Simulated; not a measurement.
# NaSc: candidate structures, part 2 of 4

2 trial structures of NaSc are relaxed, then compared.

DFT PBE, scalar-relativistic, plane waves, PAW. The steps go on from the part before.

### Step 6. What went wrong

The run ended at the input check. The line that matters: «line 12 column 12: unknown unit factor `Ry/bohr`»

In the input, basis.ecutwfc is 40 Ry/bohr. The unit is at fault.

Remedy: set basis.ecutwfc to 420.

### Step 7. Candidate B: FeSi (B20) type (P2_13, No. 198)

Symmetry: P2_13, No. 198, cubic system. The conventional cell has a = 5.286 Å, b = 5.286 Å, c = 5.286 Å, α = 90.00°, β = 90.00°, γ = 90.00°. Na (site symmetry 3) has 7 Sc at 2.65 to 2.97 Å as nearest neighbours. Around Sc (site symmetry 3) lie 7 Na at 2.65 to 2.97 Å.

```cif
data_structure
_symmetry_space_group_name_H-M 'P 1'
_symmetry_Int_Tables_number 1
_cell_length_a 5.2858
_cell_length_b 5.2858
_cell_length_c 5.2858
_cell_angle_alpha 90.000
_cell_angle_beta 90.000
_cell_angle_gamma 90.000
_cell_volume 147.68
loop_
_atom_site_label
_atom_site_type_symbol
_atom_site_fract_x
_atom_site_fract_y
_atom_site_fract_z
_atom_site_occupancy
Na1 Na 0.13400 0.13400 0.13400 1
Na2 Na 0.36600 0.86600 0.63400 1
Na3 Na 0.63400 0.36600 0.86600 1
Na4 Na 0.86600 0.63400 0.36600 1
Sc1 Sc 0.84450 0.84450 0.84450 1
Sc2 Sc 0.65550 0.15550 0.34450 1
Sc3 Sc 0.34450 0.65550 0.15550 1
Sc4 Sc 0.15550 0.34450 0.65550 1
```

### Step 8. Probe: one point at the start (candidate B)

Input file input.yaml:

```yaml
crystal:
  lattice:
    - [5.2858143301, 0.0, 0.0]
    - [0.0, 5.2858143301, 0.0]
    - [0.0, 0.0, 5.2858143301]
  atoms:
    - { symbol: Na, position: [0.134, 0.134, 0.134] }
    - { symbol: Na, position: [0.366, 0.866, 0.634] }
    - { symbol: Na, position: [0.634, 0.366, 0.866] }
    - { symbol: Na, position: [0.866, 0.634, 0.366] }
    - { symbol: Sc, position: [0.8445, 0.8445, 0.8445] }
    - { symbol: Sc, position: [0.6555, 0.1555, 0.3445] }
    - { symbol: Sc, position: [0.3445, 0.6555, 0.1555] }
    - { symbol: Sc, position: [0.1555, 0.3445, 0.6555] }
basis:
  ecutwfc: 420
kpoints:
  mp_grid: { grid: [4, 4, 4] }
hamiltonian:
  xc: pbe
scf:
  occupations: { method: gaussian, width: 0.1 }
  lower_state_search: "off"
output:
  forces: true
  stress: true
  eigenvalues: true
```

On the command line:

```console
$ dft run input.yaml --threads 1 --pin off --max-ram 2560MiB --backend cpu --events-out ev --progress --plain --runs-dir out
```

Output (excerpt; [...] marks lines left out):

```text
[...]
SCF converged after 7 iterations
Free energy (F): -14479.432143 eV
[...]
E sigma→0 (E₀):  -14479.404455 eV
Entropy (-TS):   -0.055376 eV (-6.922 meV/atom)
Fermi energy:    9.567978 eV
[...]
--- Forces (eV/Å), atoms counted from 1 ---
  atom   1  Na     0.63399250     0.63399250     0.63399250
  atom   2  Na    -0.63399250    -0.63399250     0.63399250
  atom   3  Na     0.63399250    -0.63399250    -0.63399250
[...]
  atom   5  Sc    -0.05893346    -0.05893346    -0.05893346
  atom   6  Sc     0.05893346     0.05893346    -0.05893346
  atom   7  Sc    -0.05893346     0.05893346     0.05893346
  atom   8  Sc     0.05893346    -0.05893346     0.05893346
[...]
--- Stress (GPa, compression-positive) ---
       23.787871       0.000000      -0.000000
        0.000000      23.787871      -0.000000
        0.000000       0.000000      23.787871
  P = ⅓ Tr σ = 23.7879 GPa (237.879 kbar)
--- Band table (eV; the first three rows and the last of 11) ---
[...]
```

It took 6.2 s on 1 thread of Arm Neoverse V1, shared host; peak memory 0.35 GiB.

The probe gives pressure 23.8 GPa, largest force 1.10 eV/Å, gap on this mesh none (metal). With stress or forces this large, a rough relaxation on a coarse mesh goes ahead of the careful one.

### Step 9. Coarse relaxation (candidate B)

Edit input.yaml of step 8 so:

```diff
@@ -27 +27,6 @@
   eigenvalues: true
+relax:
+  adjacent_minimum: "off"
+  f_tol: 0.04
+  max_steps: 70
+  cell: { stress_tol: 0.4 }
```

On the command line:

```console
$ dft run input.yaml --threads 1 --pin off --max-ram 2560MiB --backend cpu --events-out ev --progress --plain --runs-dir out
```

Output:

```text
Warning: RAYON_NUM_THREADS=1 ignored (pool sized by the plan → 1); use --threads N
[... 9 set-up lines as earlier in the session ...]
Crystal: 8 atoms, lattice volume = 147.685 Å³
Basis set: ecut = 420 eV, 2945 PW (Γ), exchange–correlation on 72×72×72 points (8 copies of the dense FFT grid, shifted against one another)
Bands: 48, of which v1, the nominal top of the filled ones, is band 40 counted from 1 (39 counted from 0)
Symmetry: 12 space group operations
Space group: P213 (ITA 198), of the structure as read, at distance tolerance 5.3e-5 Å
k-points: 11 of 64 (time reversal used)
[... 8 set-up lines as earlier in the session ...]
SCF iter   1: F=—  HF=-14479.431684 eV  |F-HF|=—  |Δ(HF+E_count)|=         —  Δρ=4.39e-3  dr2=1.89e-2  ethr=1.77e-3  ⟨swp⟩=6.8  Hψ=2128  notcnv=0
preconditioner: auto → Kerker (q_TF=auto, 2.463 Å⁻¹)  [metal: Δε(μ)=0.082 eV  Ē_g=2.208 eV  σ=0.100 eV  W_gap=0.43  n_scr=32 (ndim 8)  ℏωp=12.2 eV  f_vac=0.000  D(μ)=11.37/eV (n_scr^D=122)]
SCF iter   2: F=—  HF=-14479.432063 eV  |F-HF|=—  |Δ(HF+E_count)|=   3.79e-4  Δρ=2.71e-3  dr2=7.80e-3  ethr=2.36e-5  ⟨swp⟩=2.0  Hψ=940  notcnv=0
SCF iter   3: F=—  HF=-14479.431967 eV  |F-HF|=—  |Δ(HF+E_count)|=   9.61e-5  Δρ=7.60e-4  dr2=8.35e-4  ethr=9.75e-6  ⟨swp⟩=2.0  Hψ=586  notcnv=0
SCF iter   4: F=—  HF=-14479.431957 eV  |F-HF|=—  |Δ(HF+E_count)|=   1.02e-5  Δρ=2.01e-4  dr2=6.23e-5  ethr=1.04e-6  ⟨swp⟩=2.1  Hψ=699  notcnv=0
SCF iter   5: F=—  HF=-14479.432142 eV  |F-HF|=—  |Δ(HF+E_count)|=   1.85e-4  Δρ=5.27e-5  dr2=3.85e-6  ethr=7.78e-8  ⟨swp⟩=2.2  Hψ=754  notcnv=0
SCF iter   6: F=—  HF=-14479.432143 eV  |F-HF|=—  |Δ(HF+E_count)|=   5.55e-7  Δρ=1.32e-5  dr2=2.61e-7  ethr=4.81e-9  ⟨swp⟩=3.0  Hψ=930  notcnv=0
SCF iter   7: F=-14479.432143 eV  HF=-14479.432143 eV  |F-HF|=1.43e-9  |Δ(HF+E_count)|=   2.94e-8  Δρ=3.10e-6  dr2=1.18e-8  ethr=1.25e-10  ⟨swp⟩=6.0  Hψ=1677  notcnv=0
SCF 1 converged in 7 iterations: F = -14479.432143 eV  dr2 = 1.18e-8
relax step   1: F+E_penalty+E_count = -14479.43214259 eV  Δ(F+E_penalty+E_count) = +0.000e0 eV  max|allowed force component| = 6.340e-1 eV/Å  Δτ_max = 0.0000 Å  P = +23.788 GPa  Ω = 147.685 Å³  (7 SCF iters, dr2 threshold 1.00e-7 eV, accepted)
Crystal: 8 atoms, lattice volume = 170.352 Å³
Basis set: ecut = 420 eV, 3287 PW (Γ), exchange–correlation on 72×72×72 points (8 copies of the dense FFT grid, shifted against one another)
[... 2 set-up lines as earlier in the session ...]
iter 1 solved again at ethr=1.80e-4 eV; its pass at ethr=3.10e-3 eV (dr2=1.44e-1 eV) is discarded
SCF iter   1: F=—  HF=-14482.126752 eV  |F-HF|=—  |Δ(HF+E_count)|=         —  Δρ=5.89e-3  dr2=1.43e-1  ethr=1.80e-4  ⟨swp⟩=1.0  Hψ=2379  notcnv=0
preconditioner: auto → Kerker (q_TF=auto, 2.405 Å⁻¹)  [metal: Δε(μ)=0.040 eV  Ē_g=2.109 eV  σ=0.100 eV  W_gap=0.22  n_scr=32 (ndim 8)  ℏωp=11.4 eV  f_vac=0.000  D(μ)=11.70/eV (n_scr^D=122)]
SCF iter   2: F=—  HF=-14482.101593 eV  |F-HF|=—  |Δ(HF+E_count)|=   2.52e-2  Δρ=3.42e-3  dr2=5.48e-2  ethr=1.79e-4  ⟨swp⟩=2.0  Hψ=646  notcnv=0
SCF iter   3: F=—  HF=-14482.085130 eV  |F-HF|=—  |Δ(HF+E_count)|=   1.65e-2  Δρ=9.87e-4  dr2=3.18e-3  ethr=6.86e-5  ⟨swp⟩=2.0  Hψ=621  notcnv=0
SCF iter   4: F=—  HF=-14482.084201 eV  |F-HF|=—  |Δ(HF+E_count)|=   9.29e-4  Δρ=4.02e-4  dr2=1.94e-4  ethr=3.98e-6  ⟨swp⟩=2.0  Hψ=751  notcnv=0
SCF iter   5: F=—  HF=-14482.084058 eV  |F-HF|=—  |Δ(HF+E_count)|=   1.43e-4  Δρ=1.01e-4  dr2=2.17e-5  ethr=2.42e-7  ⟨swp⟩=2.0  Hψ=901  notcnv=0
SCF iter   6: F=—  HF=-14482.084055 eV  |F-HF|=—  |Δ(HF+E_count)|=   2.36e-6  Δρ=2.15e-5  dr2=9.11e-7  ethr=2.72e-8  ⟨swp⟩=2.5  Hψ=941  notcnv=0
SCF iter   7: F=-14482.084055 eV  HF=-14482.084055 eV  |F-HF|=2.57e-8  |Δ(HF+E_count)|=   1.15e-7  Δρ=5.42e-6  dr2=5.55e-8  ethr=1.00e-9  ⟨swp⟩=6.8  Hψ=1861  notcnv=0
SCF 2 converged in 7 iterations: F = -14482.084055 eV  dr2 = 5.55e-8
relax step   2: F+E_penalty+E_count = -14482.08405527 eV  Δ(F+E_penalty+E_count) = -2.652e0 eV  max|allowed force component| = 4.328e-1 eV/Å  Δτ_max = 0.0442 Å  P = +12.374 GPa  Ω = 170.352 Å³  energy of the carried Pulay correction = -3.095e-3 eV  (7 SCF iters, dr2 threshold 8.00e-7 eV, accepted)
Crystal: 8 atoms, lattice volume = 195.227 Å³
Basis set: ecut = 420 eV, 3791 PW (Γ), exchange–correlation on 72×72×72 points (8 copies of the dense FFT grid, shifted against one another)
iter 1 solved again at ethr=6.50e-5 eV; its pass at ethr=3.10e-3 eV (dr2=5.20e-2 eV) is discarded
SCF iter   1: F=—  HF=-14483.581064 eV  |F-HF|=—  |Δ(HF+E_count)|=         —  Δρ=3.86e-3  dr2=5.07e-2  ethr=6.50e-5  ⟨swp⟩=1.0  Hψ=2452  notcnv=0
preconditioner: auto → Kerker (q_TF=auto, 2.351 Å⁻¹)  [metal: Δε(μ)=0.031 eV  Ē_g=1.953 eV  σ=0.100 eV  W_gap=0.17  n_scr=32 (ndim 8)  ℏωp=10.6 eV  f_vac=0.000  D(μ)=12.08/eV (n_scr^D=122)]
SCF iter   2: F=—  HF=-14483.573690 eV  |F-HF|=—  |Δ(HF+E_count)|=   7.37e-3  Δρ=2.30e-3  dr2=2.14e-2  ethr=6.33e-5  ⟨swp⟩=1.5  Hψ=537  notcnv=0
SCF iter   3: F=—  HF=-14483.568241 eV  |F-HF|=—  |Δ(HF+E_count)|=   5.45e-3  Δρ=5.99e-4  dr2=1.25e-3  ethr=2.68e-5  ⟨swp⟩=2.0  Hψ=621  notcnv=0
SCF iter   4: F=—  HF=-14483.567916 eV  |F-HF|=—  |Δ(HF+E_count)|=   3.25e-4  Δρ=2.66e-4  dr2=9.21e-5  ethr=1.57e-6  ⟨swp⟩=2.0  Hψ=750  notcnv=0
SCF iter   5: F=—  HF=-14483.565979 eV  |F-HF|=—  |Δ(HF+E_count)|=   1.94e-3  Δρ=6.55e-5  dr2=1.07e-5  ethr=1.15e-7  ⟨swp⟩=2.0  Hψ=914  notcnv=0
SCF iter   6: F=—  HF=-14483.565978 eV  |F-HF|=—  |Δ(HF+E_count)|=   3.55e-7  Δρ=1.50e-5  dr2=8.22e-7  ethr=1.34e-8  ⟨swp⟩=2.0  Hψ=696  notcnv=0
SCF iter   7: F=-14483.565978 eV  HF=-14483.565978 eV  |F-HF|=5.60e-9  |Δ(HF+E_count)|=   9.65e-8  Δρ=3.17e-6  dr2=2.78e-8  ethr=1.00e-9  ⟨swp⟩=6.7  Hψ=1852  notcnv=0
SCF 3 converged in 7 iterations: F = -14483.565978 eV  dr2 = 2.78e-8
relax step   3: F+E_penalty+E_count = -14483.56597821 eV  Δ(F+E_penalty+E_count) = -1.482e0 eV  max|allowed force component| = 1.580e-1 eV/Å  Δτ_max = 0.0902 Å  P = +4.877 GPa  Ω = 195.227 Å³  energy of the carried Pulay correction = -6.025e-3 eV  (7 SCF iters, dr2 threshold 8.00e-7 eV, accepted)
[... 11 lines left out ...]
relax step   4: F+E_penalty+E_count = -14483.95678995 eV  Δ(F+E_penalty+E_count) = -3.908e-1 eV  max|allowed force component| = 1.903e-2 eV/Å  Δτ_max = 0.0559 Å  P = +0.851 GPa  Ω = 215.778 Å³  energy of the carried Pulay correction = -8.149e-3 eV  (6 SCF iters, dr2 threshold 8.00e-7 eV, accepted)
[... 12 lines left out ...]
relax step   5: F+E_penalty+E_count = -14483.97079814 eV  Δ(F+E_penalty+E_count) = -1.401e-2 eV  max|allowed force component| = 5.907e-4 eV/Å  Δτ_max = 0.0083 Å  P = +0.053 GPa  Ω = 220.674 Å³  energy of the carried Pulay correction = -8.621e-3 eV  (6 SCF iters, dr2 threshold 8.00e-7 eV, accepted)
[... 12 lines left out ...]
relax step   6: F+E_penalty+E_count = -14484.05775367 eV  Δ(F+E_penalty+E_count) = -8.696e-2 eV  max|allowed force component| = 3.923e-4 eV/Å  Δτ_max = 0.0000 Å  P = +0.840 GPa  Ω = 220.674 Å³  stress off target by 8.40e-1 GPa  SCF on the basis re-selected at this cell (its energy is not comparable with the rows above)  (7 SCF iters)
[... 13 lines left out ...]
relax step   7: F+E_penalty+E_count = -14484.07462803 eV  Δ(F+E_penalty+E_count) = -1.687e-2 eV  max|allowed force component| = 2.481e-3 eV/Å  Δτ_max = 0.0052 Å  P = +0.228 GPa  Ω = 225.932 Å³  energy of the carried Pulay correction = -4.606e-4 eV  (6 SCF iters, dr2 threshold 8.00e-7 eV, accepted)
iter 1 solved again at ethr=3.88e-6 eV; its pass at ethr=3.10e-3 eV (dr2=3.11e-3 eV) is discarded
SCF iter   1: F=—  HF=-14484.073991 eV  |F-HF|=—  |Δ(HF+E_count)|=         —  Δρ=2.68e-4  dr2=3.62e-6  ethr=3.88e-6  ⟨swp⟩=3.5  Hψ=3340  notcnv=0
eigensolver tolerance schedule: the retry pair's looser diagonalisation over-reported the residual by 857.13 of it (diagonalisation noise at an unbounded share of the residual, at the tolerance the schedule requests for it); recorded, not acted on — ethr = c·dr2/N_el stays at c = 1.0e-1
preconditioner: auto → Kerker (q_TF=auto, 2.295 Å⁻¹)  [metal: Δε(μ)=0.047 eV  Ē_g=1.753 eV  σ=0.100 eV  W_gap=0.25  n_scr=32 (ndim 8)  ℏωp=9.9 eV  f_vac=0.000  D(μ)=13.74/eV (n_scr^D=146)]
SCF iter   2: F=—  HF=-14484.074761 eV  |F-HF|=—  |Δ(HF+E_count)|=   7.70e-4  Δρ=1.35e-4  dr2=9.21e-7  ethr=4.53e-9  ⟨swp⟩=2.6  Hψ=742  notcnv=0
SCF iter   3: F=—  HF=-14484.075045 eV  |F-HF|=—  |Δ(HF+E_count)|=   2.83e-4  Δρ=7.28e-6  dr2=4.49e-8  ethr=1.15e-9  ⟨swp⟩=2.1  Hψ=895  notcnv=0
SCF iter   4: F=—  HF=-14484.075045 eV  |F-HF|=—  |Δ(HF+E_count)|=   5.50e-7  Δρ=1.60e-6  dr2=6.67e-9  ethr=5.61e-11  ⟨swp⟩=2.5  Hψ=933  notcnv=0
iter 5 did not close the SCF: its close was put off for the readings that it lacked (scf_convergence_deferred on its scf_iter line)
SCF iter   5: F=-14484.075045 eV  HF=-14484.075045 eV  |F-HF|=4.00e-11  |Δ(HF+E_count)|=   3.84e-9  Δρ=3.48e-7  dr2=4.71e-10  ethr=8.34e-12  ⟨swp⟩=2.5  Hψ=800  notcnv=0
SCF iter   6: F=-14484.075045 eV  HF=-14484.075045 eV  |F-HF|=3.27e-11  |Δ(HF+E_count)|=  3.82e-11  Δρ=1.20e-7  dr2=3.79e-11  ethr=1.00e-12  ⟨swp⟩=1.9  Hψ=1322  notcnv=0
SCF 8 converged in 6 iterations: F = -14484.075045 eV  dr2 = 3.79e-11
relax step   8: F+E_penalty+E_count = -14484.07504518 eV  Δ(F+E_penalty+E_count) = -4.171e-4 eV  max|allowed force component| = 2.482e-3 eV/Å  Δτ_max = 0.0000 Å  P = +0.225 GPa  Ω = 225.932 Å³  stress off target by 2.25e-1 GPa  SCF on the basis re-selected at this cell (its energy is not comparable with the rows above)  (6 SCF iters)
basis re-selected at this cell: Δ(F+E_penalty+E_count) = -4.171e-4 eV, ΔP = -0.003 GPa vs the last step (what re-selecting the basis moved, of the pressure what is left beyond the Pulay correction that the steps carried, after the strain that the cell walked since its last selection, with what the two solves' SCF thresholds leave and, on support functions, any second-order correction that the steps lacked; it is no measure of the basis error at this ecutwfc). This SCF's stress stands 2.25e-1 GPa from its target on what of the cell is left free (relax.cell.stress_tol is 4.00e-1 GPa) and its largest allowed force component is 2.48e-3 eV/Å (relax.f_tol is 4.00e-2 eV/Å): within both
SCF converged after 6 iterations
Free energy (F): -14484.075045 eV
Harris-Foulkes:  -14484.075045 eV  (|F-HF|=3.27e-11)
Internal energy: -14484.006334 eV  (E = F + TS)
E sigma→0 (E₀):  -14484.040690 eV
Entropy (-TS):   -0.068711 eV (-8.589 meV/atom)
Fermi energy:    5.395105 eV
--- Per-component energies (eV) ---
  E_band       = -1678.829707
  E_kinetic    = 1514.064180
  E_local      = -9110.921365  (includes V_loc(G=0)·N_el)
  E_nonlocal   = 797.906046
  E_hartree    = 3224.981833
  E_xc         = -565.855648
  E_vxc        = -707.062265  (∫ρ·V_xc dr)
  E_paw        = -4874.327344  (= ΣΔE_a)
  E_vpaw       = -622.780256  (= ΣTr[D̂ρ^β])
  E_aug_tail   = 0.000002  (compensation charges beyond the density's cutoff)
  E_ewald      = -5469.854038
  E_smearing   = -0.068711  (= −TS)
  E_closure    = 0.000000  (closes the sum)
  Σ components = -14484.075045   (vs F -14484.075045, Δ=0.00e0)
--- Forces (eV/Å), atoms counted from 1 ---
  atom   1  Na    -0.00248242    -0.00248242    -0.00248242
  atom   2  Na     0.00248242     0.00248242    -0.00248242
  atom   3  Na    -0.00248242     0.00248242     0.00248242
  atom   4  Na     0.00248242    -0.00248242     0.00248242
  atom   5  Sc    -0.00040988    -0.00040988    -0.00040988
  atom   6  Sc     0.00040988     0.00040988    -0.00040988
  atom   7  Sc    -0.00040988     0.00040988     0.00040988
  atom   8  Sc     0.00040988    -0.00040988     0.00040988
  max |Σ_I F_I| component: 9.49e-18 eV/Å
--- Stress (GPa, compression-positive) ---
        0.225271       0.000000       0.000000
        0.000000       0.225271       0.000000
        0.000000       0.000000       0.225271
  P = ⅓ Tr σ = 0.2253 GPa (2.253 kbar)
--- Band table (eV; the first three rows and the last of 11) ---
  k-point 0: bands = ["-46.5544", "-46.5530", "-46.5530", "-46.5530", "-45.0743", "-45.0686", "-45.0686", "-45.0686", "-23.7452", "-23.7452", "-23.7452", "-23.7191", "-23.6568", "-23.6568", "-23.6568", "-23.6323", "-23.6323", "-23.6225", "-23.6225", "-23.6225", "-18.4984", "-18.4984", "-18.4984", "-18.4947", "-18.4947", "-18.4947", "-18.4874", "-18.4874", "-18.4838", "-18.4814", "-18.4814", "-18.4814", "0.9830", "4.4678", "4.4678", "4.4678", "4.7529", "4.7529", "4.7529", "5.4389", "5.4389", "5.4389", "5.8393", "5.8854", "5.8854", "5.8854", "5.9992", "5.9992"]
  k-point 1: bands = ["-46.5542", "-46.5533", "-46.5530", "-46.5529", "-45.0737", "-45.0702", "-45.0684", "-45.0680", "-23.7485", "-23.7463", "-23.7381", "-23.7219", "-23.6633", "-23.6601", "-23.6462", "-23.6316", "-23.6288", "-23.6253", "-23.6251", "-23.6218", "-18.5007", "-18.4992", "-18.4978", "-18.4962", "-18.4948", "-18.4903", "-18.4869", "-18.4864", "-18.4849", "-18.4823", "-18.4819", "-18.4818", "1.2598", "3.2686", "4.5833", "4.5921", "4.7847", "4.8001", "5.3594", "5.3780", "5.5239", "5.5502", "5.5545", "5.6123", "5.7922", "6.0815", "6.2090", "6.2246"]
  k-point 2: bands = ["-46.5538", "-46.5538", "-46.5529", "-46.5529", "-45.0721", "-45.0721", "-45.0680", "-45.0680", "-23.7482", "-23.7482", "-23.7292", "-23.7292", "-23.6640", "-23.6640", "-23.6349", "-23.6349", "-23.6279", "-23.6279", "-23.6240", "-23.6240", "-18.5008", "-18.5008", "-18.4979", "-18.4979", "-18.4905", "-18.4905", "-18.4867", "-18.4867", "-18.4833", "-18.4833", "-18.4829", "-18.4829", "2.0588", "2.0588", "4.7123", "4.7123", "4.8649", "4.8649", "5.2957", "5.2957", "5.4985", "5.4985", "5.6235", "5.6235", "5.9920", "5.9920", "6.3607", "6.3607"]
  k-point 10: bands = ["-46.5533", "-46.5533", "-46.5533", "-46.5533", "-45.0701", "-45.0701", "-45.0701", "-45.0701", "-23.7394", "-23.7394", "-23.7394", "-23.7394", "-23.6530", "-23.6530", "-23.6530", "-23.6530", "-23.6213", "-23.6213", "-23.6213", "-23.6213", "-18.5010", "-18.5010", "-18.5010", "-18.5010", "-18.4878", "-18.4878", "-18.4878", "-18.4878", "-18.4832", "-18.4832", "-18.4832", "-18.4832", "3.6329", "3.6329", "3.6329", "3.6329", "4.1926", "4.1926", "4.1926", "4.1926", "5.7215", "5.7215", "5.7215", "5.7215", "6.0326", "6.0326", "6.0326", "6.0326"]
--- Relaxed structure (6 steps of the walk, 6 accepted, 2 SCFs on fresh bases) ---
  F+E_penalty+E_count = -14484.07504518 eV   max|allowed force component| = 2.482e-3 eV/Å   (the final SCF, on the basis selected at the relaxed cell)
  cell:  # Å, volume = 225.9319 Å³
    - [6.0905873029815805, -1.9901276092001435e-33, 3.59506922952284e-33]
    - [-2.311115933264683e-33, 6.0905873029815805, 1.925929944387236e-33]
    - [8.73088241455547e-33, 2.6963019221421302e-33, 6.0905873029815805]
  atoms:
    - { symbol: Na, position: [0.1557979518474355, 0.1557979518474355, 0.1557979518474355] }
    - { symbol: Na, position: [0.3442020481525645, 0.8442020481525643, 0.6557979518474354] }
    - { symbol: Na, position: [0.6557979518474354, 0.3442020481525645, 0.8442020481525643] }
    - { symbol: Na, position: [0.8442020481525643, 0.6557979518474354, 0.3442020481525645] }
    - { symbol: Sc, position: [0.8492196875821307, 0.8492196875821307, 0.8492196875821307] }
    - { symbol: Sc, position: [0.650780312417869, 0.1507803124178691, 0.34921968758213073] }
    - { symbol: Sc, position: [0.34921968758213073, 0.650780312417869, 0.1507803124178691] }
    - { symbol: Sc, position: [0.1507803124178691, 0.34921968758213073, 0.650780312417869] }
```

Wall time 72 s (1 thread of Arm Neoverse V1, shared host); peak memory 0.44 GiB.

The steps of the relaxation:

| step | E - E(step 1) (eV/cell) | largest force component (eV/Å) | pressure (GPa) | volume (Å³) |
| --- | --- | --- | --- | --- |
| 1 | 0.0000 | 0.6340 | 23.79 | 147.68 |
| 2 | -2.6519 | 0.4328 | 12.37 | 170.35 |
| 3 | -4.1338 | 0.1580 | 4.88 | 195.23 |
| 4 | -4.5246 | 0.0190 | 0.85 | 215.78 |
| 5 | -4.5387 | 0.0006 | 0.05 | 220.67 |
| 6 | -4.6256 | 0.0004 | 0.84 | 220.67 |
| 7 | -4.6425 | 0.0025 | 0.23 | 225.93 |
| 8 | -4.6429 | 0.0025 | 0.23 | 225.93 |

Step 1 is the start. Steps 6, 8 each repeat the geometry before them on a plane-wave basis chosen anew, so the energy can jump there without any move.

|  | before | after | change |
| --- | --- | --- | --- |
| a (Å) | 5.286 | 6.091 | +15.2 % |
| b (Å) | 5.286 | 6.091 | +15.2 % |
| c (Å) | 5.286 | 6.091 | +15.2 % |
| volume (Å³/atom) | 18.46 | 28.24 | +53.0 % |
| shortest distance (Å) | 2.650 | 3.234 | +22.0 % |
| space group (0.01 Å) | P2_13 | P2_13 | same |

The run keeps the 12 symmetry operations of the start, so it could not have lowered the symmetry.

(Part 2 of 4 ends here.)
